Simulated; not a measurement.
# LiGa: the cost of one run

Computed with an electronic-structure code (DFT PBE, scalar-relativistic, plane waves, PAW, unless a step's input says otherwise).

1 further run of the same task is left out (set aside as unsound or not needed).

### 1 The starting structure

It takes space group Fd-3m (No. 227, cubic). Conventional cell: a = 6.169 Å, b = 6.169 Å, c = 6.169 Å, α = 90.00°, β = 90.00°, γ = 90.00°. Around Li (site symmetry -43m) lie 4 Ga at 2.67 Å and 4 Li at 2.67 Å. Around Ga (site symmetry -43m) lie 4 Li at 2.67 Å and 4 Ga at 2.67 Å.

Coordinates:

```
CELL_PARAMETERS angstrom
0.00000 3.08450 3.08450
3.08450 0.00000 3.08450
3.08450 3.08450 0.00000
ATOMIC_POSITIONS crystal
Li 0.00000 0.00000 0.00000
Li 0.25000 0.25000 0.25000
Ga 0.50000 0.50000 0.50000
Ga 0.75000 0.75000 0.75000
```

The structure comes from the Crystallography Open Database.

### 2 A distortion that keeps the symmetry

What differs from the listed cell: strain xx, yy, zz, yz, xz, xy = -1.2, -1.2, -1.2, +0.0, +0.0, +0.0 %.

Input file input.yaml:

```yaml
crystal:
  lattice:
    - [0.0, 3.04705417, 3.04705417]
    - [3.04705417, 0.0, 3.04705417]
    - [3.04705417, 3.04705417, 0.0]
  atoms:
    - { symbol: Li, position: [0.0, 0.0, 0.0] }
    - { symbol: Li, position: [0.25, 0.25, 0.25] }
    - { symbol: Ga, position: [0.5, 0.5, 0.5] }
    - { symbol: Ga, position: [0.75, 0.75, 0.75] }
basis:
  ecutwfc: 420
kpoints:
  mp_grid: { grid: [12, 12, 12] }
hamiltonian:
  xc: pbe
scf:
  occupations: { method: gaussian, width: 0.1 }
output:
  forces: true
  stress: true
  eigenvalues: true
```

Started as:

```console
$ dft run input.yaml --threads 1 --pin off --max-ram 1331MiB --backend cpu --events-out ev --progress --plain --runs-dir out
```

What time and memory should one allow on 1 thread of an x86-64 CPU, shared host?

About 1.7 s, with a peak of 0.42 GiB.
